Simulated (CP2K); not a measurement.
**CHAlClN (SMILES N#[C][AlH][Cl]): X3LYP-D3(0)/QZV2P-GTH (core potential, ngrids 5)**

What is the energy difference between two shapes of CHAlClN at X3LYP-D3(0)/QZV2P-GTH (core potential, ngrids 5)? 

The results are computed with CP2K 2026.2.

## (1) The molecule

CHAlClN has 5 atoms, charge 0, and is taken as a singlet. As SMILES, `N#[C][AlH][Cl]`. The shape comes from GFN2-xTB, which is rough for such elements, and wasn't checked as a minimum.

Bond lengths: N1–C2 1.152 Å, C2–Al3 1.974 Å, Al3–Cl4 2.011 Å, Al3–H5 1.528 Å. Angles: N1–C2–Al3 179.1°, C2–Al3–Cl4 121.5°, C2–Al3–H5 114.4°, Cl4–Al3–H5 124.1°.

## (2) Energy and one-electron properties at X3LYP-D3(0)/QZV2P-GTH (core potential, ngrids 5)

File gas.inp:

```
&FORCE_EVAL
  METHOD Quickstep
  &DFT
    BASIS_SET_FILE_NAME GTH_BASIS_SETS
    POTENTIAL_FILE_NAME POTENTIAL_UZH
    &QS
      METHOD GPW
      EPS_DEFAULT 1.0E-10
    &END QS
    # real-space grids
    &MGRID
      CUTOFF 350
      REL_CUTOFF 40
      NGRIDS 5
    &END MGRID
    # no periodic images
    &POISSON
      PERIODIC NONE
      POISSON_SOLVER WAVELET
    &END POISSON
    # self-consistent field
    &SCF
      SCF_GUESS ATOMIC
      EPS_SCF 1.0E-06
      MAX_SCF 100
      ADDED_MOS 5
      &DIAGONALIZATION
        ALGORITHM STANDARD
      &END DIAGONALIZATION
      &MIXING
        METHOD DIRECT_P_MIXING
        ALPHA 0.4
      &END MIXING
    &END SCF
    &XC
      &XC_FUNCTIONAL
        &HYB_GGA_XC_X3LYP
        &END HYB_GGA_XC_X3LYP
      &END XC_FUNCTIONAL
      # exact exchange
      &HF
        FRACTION 0.218
        &SCREENING
          EPS_SCHWARZ 1.0E-09
        &END SCREENING
        &MEMORY
          MAX_MEMORY 1050
        &END MEMORY
      &END HF
      &VDW_POTENTIAL
        POTENTIAL_TYPE PAIR_POTENTIAL
        &PAIR_POTENTIAL
          TYPE DFTD3
          PARAMETER_FILE_NAME dftd3.dat
          REFERENCE_FUNCTIONAL X3LYP
          R_CUTOFF 15
        &END PAIR_POTENTIAL
      &END VDW_POTENTIAL
    &END XC
    &LOCALIZE
      METHOD JACOBI
      OPERATOR BERRY
      EPS_LOCALIZATION 1.0E-5
      # extra output
      &PRINT
        &WANNIER_CENTERS
          IONS+CENTERS T
          FILENAME =centres.xyz
        &END WANNIER_CENTERS
        &WANNIER_SPREADS
          FILENAME =spreads.txt
        &END WANNIER_SPREADS
      &END PRINT
    &END LOCALIZE
    &PRINT
      &MOMENTS
        PERIODIC F
        REFERENCE COM
        MAX_MOMENT 1
      &END MOMENTS
      &MO ON
        ENERGIES T
        OCCUPATION_NUMBERS T
        NDIGITS 6
        &EACH
          QS_SCF 0
        &END EACH
        ADD_LAST NUMERIC
      &END MO
      &HIRSHFELD OFF
      &END HIRSHFELD
      &E_DENSITY_CUBE
        STRIDE 2 2 2
      &END E_DENSITY_CUBE
      &ELF_CUBE
        STRIDE 2 2 2
      &END ELF_CUBE
      &V_HARTREE_CUBE
        STRIDE 2 2 2
      &END V_HARTREE_CUBE
      &OVERLAP_CONDITION ON
      &END OVERLAP_CONDITION
      &KINETIC_ENERGY ON
      &END KINETIC_ENERGY
    &END PRINT
  &END DFT
  # structure
  &SUBSYS
    # box in angstrom
    &CELL
      ABC 10.6 10.6 10.6
      PERIODIC NONE
    &END CELL
    &COORD
      N      7.093940     3.689075     6.561005
      C      6.395810     4.345815     5.922055
      Al     5.224130     5.486035     4.815655
      Cl     3.506060     4.785625     4.038995
      H      5.737760     6.910925     4.612215
    &END COORD
    &KIND N
      BASIS_SET QZV2P-GTH-q5
      POTENTIAL GTH-PBE0-q5
    &END KIND
    &KIND C
      BASIS_SET QZV2P-GTH-q4
      POTENTIAL GTH-PBE0-q4
    &END KIND
    &KIND Al
      BASIS_SET QZV2P-GTH-q3
      POTENTIAL GTH-PBE0-q3
    &END KIND
    &KIND Cl
      BASIS_SET QZV2P-GTH-q7
      POTENTIAL GTH-PBE0-q7
    &END KIND
    &KIND H
      BASIS_SET QZV2P-GTH-q1
      POTENTIAL GTH-PBE0-q1
    &END KIND
  &END SUBSYS
  &PRINT
    &FORCES ON
    &END FORCES
  &END PRINT
&END FORCE_EVAL
&GLOBAL
  PROJECT gas
  RUN_TYPE ENERGY_FORCE
  PRINT_LEVEL MEDIUM
&END GLOBAL
```

Started as:

```console
$ OMP_NUM_THREADS=1 cp2k.psmp -i gas.inp -o gas.out
```

Output:

```text
CP2K| version string:                                       CP2K version 2026.2
[...]
 GLOBAL| Method name                                                        CP2K
[...]
 GLOBAL| Run type                                                   ENERGY_FORCE
[...]
 DFT| Spin restricted Kohn-Sham (RKS) calculation                            RKS
 DFT| Multiplicity                                                             1
[...]
 DFT| Charge                                                                   0
[...]
 FUNCTIONAL| HYB_GGA_XC_X3LYP:
[...]
 QS| Method:                                                                 GPW
[...]
 QS| Density cutoff [a.u.]:                                                175.0
[...]
 QS| Relative density cutoff [a.u.]:                                        20.0
[...]
                             - Atoms:                                          5
[...]
                             - Spherical basis functions:                    114
[...]
 Number of electrons:                                                         20
[...]
     1 P_Mix/Diag. 0.40E+00   29.3     1.13887128       -32.8789925985 -3.29E+01
[...]
    15 DIIS/Diag.  0.39E-06    2.3     0.00000069       -33.2641885672 -2.02E-12
  *** SCF run converged in    15 steps ***
[...]
  Overlap energy of the core charge distribution:               0.00000829306707
  Self energy of the core charge distribution:                -78.47507953195539
  Core Hamiltonian energy:                                     20.64938112911388
  Hartree energy:                                              32.73955655377053
  Exchange-correlation energy:                                 -6.53975571860850
  Hartree-Fock Exchange energy:                                -1.63659960863071
  Dispersion energy:                                           -0.00169968395004
  Total energy:                                               -33.26418856719316
[...]
                     Mulliken Population Analysis
 #  Atom  Element  Kind  Atomic population                           Net charge
       1     N        1          5.234390                             -0.234390
       2     C        2          4.470582                             -0.470582
       3     Al       3          1.724647                              1.275353
       4     Cl       4          7.428813                             -0.428813
       5     H        5          1.141568                             -0.141568
 # Total charge                             20.000000                  0.000000
[...]
  Dipole moment [Debye]
    X= -0.1749860E+01 Y=  0.2121943E+01 Z= -0.1781532E+01  Total=      3.2769666
[...]
 ENERGY| Total FORCE_EVAL ( QS ) energy [hartree]            -33.264188567193372
 FORCES| Atomic forces [hartree/bohr]
 FORCES|   Atom     x               y               z               |f|
 FORCES|      1  4.38918314E-03 -2.97843272E-03  3.92128615E-03   6.59639865E-03
 FORCES|      2 -1.29620200E-02  5.96701212E-03 -9.93791846E-03   1.73891178E-02
 FORCES|      3  3.09442223E-02 -4.10840384E-04  1.86776575E-02   3.61464877E-02
 FORCES|      4 -2.09034640E-02 -1.04550560E-02 -8.74092255E-03   2.49532909E-02
 FORCES|      5  2.67004853E-04  6.92642338E-03 -2.31423573E-03   7.30768906E-03
 FORCES| Sum     1.73492634E-03 -9.50893612E-04  1.60586692E-03
 FORCES| Total atomic force                                       2.54813199E-03
[...]
```

It also wrote centres.xyz:

```text
15
 Particles+Wannier centers. Iteration:1_0
  N         7.0939400000        3.6890750000        6.5610050000
  C         6.3958100000        4.3458150000        5.9220550000
 Al         5.2241300000        5.4860350000        4.8156550000
 Cl         3.5060600000        4.7856250000        4.0389950000
  H         5.7377600000        6.9109250000        4.6122150000
  X        -3.9555147253        4.1337949187       -4.0961613361
  X         3.3516776288        5.0646355495        3.7674070134
  X        -4.5781674689        4.6840246207       -5.0213245346
  X         4.0885738246        4.8817007726        4.0398991995
  X        -4.9680160944       -3.9618995046        4.6458973391
  X        -3.2826558645        3.4812561802       -3.8352044144
  X         3.4678258557        4.3689404126        4.0576994813
  X        -3.5945780200        4.1269144492       -4.4773072139
  X        -3.9612240950        3.7462935111       -4.4513674168
  X         3.5350346796        4.9754958140        4.4876797005
```

It also wrote spreads.txt:

```text
10
1_0
     1      2.98501890      2.84164351
     2      3.30558876      3.13216924
     3      2.95792545      2.81896115
     4      3.35693642      3.16457094
     5      3.68045242      3.46686214
     6      2.13352118      2.06058832
     7      3.31704837      3.13649185
     8      2.89841899      2.76328321
     9      2.83804399      2.70832934
    10      3.64128438      3.42538566
 Total    31.1142388649   29.5182853577
```

It took 6 min on 1 thread of Arm Neoverse V1, shared host; peak memory 0.83 GiB.

Atomic charges (e):

```csv
atom,Mulliken
N1,-0.234
C2,-0.471
Al3,+1.275
Cl4,-0.429
H5,-0.142
```

## (3) The distorted shape

File job.inp:

```
&GLOBAL
 PROJECT job
 RUN_TYPE ENERGY_FORCE
 PRINT_LEVEL MEDIUM
&END GLOBAL

&FORCE_EVAL
 METHOD Quickstep
 &DFT
  BASIS_SET_FILE_NAME GTH_BASIS_SETS
  POTENTIAL_FILE_NAME POTENTIAL_UZH
  CHARGE 0
  MULTIPLICITY 1
  &QS
   METHOD GPW
   EPS_DEFAULT 1.0E-10
  &END QS
  &MGRID
   CUTOFF 350
   REL_CUTOFF 40
   NGRIDS 5
  &END MGRID
  &POISSON
   PERIODIC NONE
   POISSON_SOLVER WAVELET
  &END POISSON
  &SCF
   SCF_GUESS ATOMIC
   EPS_SCF 1.0E-06
   MAX_SCF 100
   ADDED_MOS 5
   &DIAGONALIZATION
    ALGORITHM STANDARD
   &END DIAGONALIZATION
   &MIXING
    METHOD DIRECT_P_MIXING
    ALPHA 0.4
   &END MIXING
  &END SCF
  &XC
   &XC_FUNCTIONAL
    &HYB_GGA_XC_X3LYP
    &END HYB_GGA_XC_X3LYP
   &END XC_FUNCTIONAL
   &HF
    FRACTION 0.218
    &SCREENING
     EPS_SCHWARZ 1.0E-09
     SCREEN_ON_INITIAL_P F
    &END SCREENING
    &INTERACTION_POTENTIAL
     POTENTIAL_TYPE COULOMB
    &END INTERACTION_POTENTIAL
    &MEMORY
     MAX_MEMORY 1050
    &END MEMORY
   &END HF
   &VDW_POTENTIAL
    POTENTIAL_TYPE PAIR_POTENTIAL
    &PAIR_POTENTIAL
     TYPE DFTD3
     PARAMETER_FILE_NAME dftd3.dat
     REFERENCE_FUNCTIONAL X3LYP
     R_CUTOFF 15
    &END PAIR_POTENTIAL
   &END VDW_POTENTIAL
  &END XC
  &LOCALIZE
   METHOD JACOBI
   OPERATOR BERRY
   EPS_LOCALIZATION 1.0E-5
   &PRINT
    &WANNIER_CENTERS
     IONS+CENTERS T
     FILENAME =centres.xyz
    &END WANNIER_CENTERS
    &WANNIER_SPREADS
     FILENAME =spreads.txt
    &END WANNIER_SPREADS
   &END PRINT
  &END LOCALIZE
  &PRINT
   &MOMENTS
    PERIODIC F
    REFERENCE COM
    MAX_MOMENT 1
   &END MOMENTS
   &MO ON
    ENERGIES T
    OCCUPATION_NUMBERS T
    NDIGITS 6
    &EACH
     QS_SCF 0
    &END EACH
    ADD_LAST NUMERIC
   &END MO
   &HIRSHFELD OFF
   &END HIRSHFELD
   &E_DENSITY_CUBE
    STRIDE 2 2 2
   &END E_DENSITY_CUBE
   &ELF_CUBE
    STRIDE 2 2 2
   &END ELF_CUBE
   &V_HARTREE_CUBE
    STRIDE 2 2 2
   &END V_HARTREE_CUBE
   &OVERLAP_CONDITION ON
   &END OVERLAP_CONDITION
   &KINETIC_ENERGY ON
   &END KINETIC_ENERGY
  &END PRINT
 &END DFT
 &SUBSYS
  &CELL
   ABC [angstrom] 10.6 10.6 10.6
   PERIODIC NONE
  &END CELL
  &COORD
   N      7.121406     3.621442     6.593817
   C      6.613100     4.236581     5.962275
   Al     5.323574     5.500763     4.788144
   Cl     3.478593     4.961060     4.006183
   H      5.694124     6.978558     4.630898
  &END COORD
  &KIND N
   BASIS_SET QZV2P-GTH-q5
   POTENTIAL GTH-PBE0-q5
  &END KIND
  &KIND C
   BASIS_SET QZV2P-GTH-q4
   POTENTIAL GTH-PBE0-q4
  &END KIND
  &KIND Al
   BASIS_SET QZV2P-GTH-q3
   POTENTIAL GTH-PBE0-q3
  &END KIND
  &KIND Cl
   BASIS_SET QZV2P-GTH-q7
   POTENTIAL GTH-PBE0-q7
  &END KIND
  &KIND H
   BASIS_SET QZV2P-GTH-q1
   POTENTIAL GTH-PBE0-q1
  &END KIND
 &END SUBSYS
 &PRINT
  &FORCES ON
  &END FORCES
 &END PRINT
&END FORCE_EVAL
```

Started as:

```console
$ OMP_NUM_THREADS=1 cp2k.psmp job.inp > job.out
```

Output:

```text
CP2K| version string:                                       CP2K version 2026.2
[...]
 GLOBAL| Method name                                                        CP2K
[...]
 GLOBAL| Run type                                                   ENERGY_FORCE
[...]
 DFT| Spin restricted Kohn-Sham (RKS) calculation                            RKS
 DFT| Multiplicity                                                             1
[...]
 DFT| Charge                                                                   0
[...]
 FUNCTIONAL| HYB_GGA_XC_X3LYP:
[...]
 QS| Method:                                                                 GPW
[...]
 QS| Density cutoff [a.u.]:                                                175.0
[...]
 QS| Relative density cutoff [a.u.]:                                        20.0
[...]
                             - Atoms:                                          5
[...]
                             - Spherical basis functions:                    114
[...]
 Number of electrons:                                                         20
[...]
     1 P_Mix/Diag. 0.40E+00   29.2     1.09158680       -32.7297205438 -3.27E+01
[...]
    14 DIIS/Diag.  0.52E-06    2.3     0.00000079       -33.1985706958 -5.19E-12
  *** SCF run converged in    14 steps ***
[...]
  Overlap energy of the core charge distribution:               0.00014852755710
  Self energy of the core charge distribution:                -78.47507953195539
  Core Hamiltonian energy:                                     21.16594739186410
  Hartree energy:                                              32.40008931422962
  Exchange-correlation energy:                                 -6.62460783865754
  Hartree-Fock Exchange energy:                                -1.66353759847778
  Dispersion energy:                                           -0.00153096034440
  Total energy:                                               -33.19857069578429
[...]
                     Mulliken Population Analysis
 #  Atom  Element  Kind  Atomic population                           Net charge
       1     N        1          5.197509                             -0.197509
       2     C        2          4.505441                             -0.505441
       3     Al       3          1.742897                              1.257103
       4     Cl       4          7.422837                             -0.422837
       5     H        5          1.131316                             -0.131316
 # Total charge                             20.000000                  0.000000
[...]
  Dipole moment [Debye]
    X= -0.1455774E+01 Y=  0.2353982E+01 Z= -0.2165804E+01  Total=      3.5144297
[...]
 ENERGY| Total FORCE_EVAL ( QS ) energy [hartree]            -33.198570695784639
 FORCES| Atomic forces [hartree/bohr]
 FORCES|   Atom     x               y               z               |f|
 FORCES|      1  2.45136427E-01 -2.93876155E-01  3.00619004E-01   4.86648588E-01
 FORCES|      2 -2.78161872E-01  3.17110748E-01 -3.28415937E-01   5.34593566E-01
 FORCES|      3  2.51538798E-02 -2.07172221E-02  2.56561653E-02   4.14748089E-02
 FORCES|      4  9.92239980E-04 -6.58653550E-03  9.59075789E-04   6.72954801E-03
 FORCES|      5  4.88955713E-03  4.04855987E-03 -4.36039720E-04   6.36307603E-03
 FORCES| Sum    -1.98976855E-03 -2.06055979E-05 -1.61773136E-03
 FORCES| Total atomic force                                       2.56449961E-03
[...]
```

It also wrote centres.xyz:

```text
15
 Particles+Wannier centers. Iteration:1_0
  N         7.1214060000        3.6214420000        6.5938170000
  C         6.6131000000        4.2365810000        5.9622750000
 Al         5.3235740000        5.5007630000        4.7881440000
 Cl         3.4785930000        4.9610600000        4.0061830000
  H         5.6941240000        6.9785580000        4.6308980000
  X        -3.4517530190        4.0349402865       -4.4014476823
  X         3.5754348439        5.0938682295        3.6204611630
  X        -4.3695252463        4.6208541599       -5.0345004081
  X         4.0750959308        5.0368189354        4.2443125571
  X        -4.9641184428       -3.9215485062        4.6606249960
  X        -3.8317495126        3.6671501631       -4.4400673883
  X        -3.8628443603        4.0356992461       -4.0690843498
  X         3.3062299235        5.2613582257        4.2504379909
  X        -3.2856805189        3.3895069708       -3.7668941830
  X         3.4010921877        4.5470596442        4.0797933436
```

It also wrote spreads.txt:

```text
10
1_0
     1      2.51778370      2.41551582
     2      3.59537219      3.38014077
     3      3.27819196      3.10802809
     4      3.30997557      3.12802393
     5      3.70433970      3.48779303
     6      2.45807657      2.36014093
     7      2.52278416      2.41987187
     8      3.57602501      3.37193115
     9      2.13369250      2.06074365
    10      3.30092383      3.12343523
 Total    30.3971651679   28.8556244699
```

Wall time 5.8 min (1 thread of Arm Neoverse V1, shared host); peak memory 0.83 GiB.

Atomic charges (e):

```csv
atom,Mulliken
N1,-0.198
C2,-0.505
Al3,+1.257
Cl4,-0.423
H5,-0.131
```

## (4) Outcome

Level: X3LYP-D3(0)/QZV2P-GTH (core potential, ngrids 5).

| quantity | value |
| --- | --- |
| first shape: total energy | -33.26419 Eh |
| first shape: dipole moment | 3.28 D |
| first shape: HOMO energy | -9.50 eV |
| first shape: LUMO energy | -2.48 eV |
| first shape: HOMO–LUMO gap | 7.02 eV |
| first shape: dispersion energy | -4.46 kJ/mol |
| first shape: largest force on an atom | 1.859 eV/Å |
| distorted shape: total energy | -33.19857 Eh |
| distorted shape: dipole moment | 3.51 D |
| distorted shape: HOMO energy | -9.46 eV |
| distorted shape: LUMO energy | -2.52 eV |
| distorted shape: HOMO–LUMO gap | 6.94 eV |
| distorted shape: dispersion energy | -4.02 kJ/mol |
| distorted shape: largest force on an atom | 27.490 eV/Å |
| energy change with the atoms displaced | 1.786 eV |

What this shows: With the atoms displaced the energy rises by 1.79 eV (172 kJ/mol). The first shape isn't relaxed at this level, so the change isn't measured from a minimum. The largest force (first shape) is 1.86 eV/Å: the shape isn't a stationary point for this species at this level.
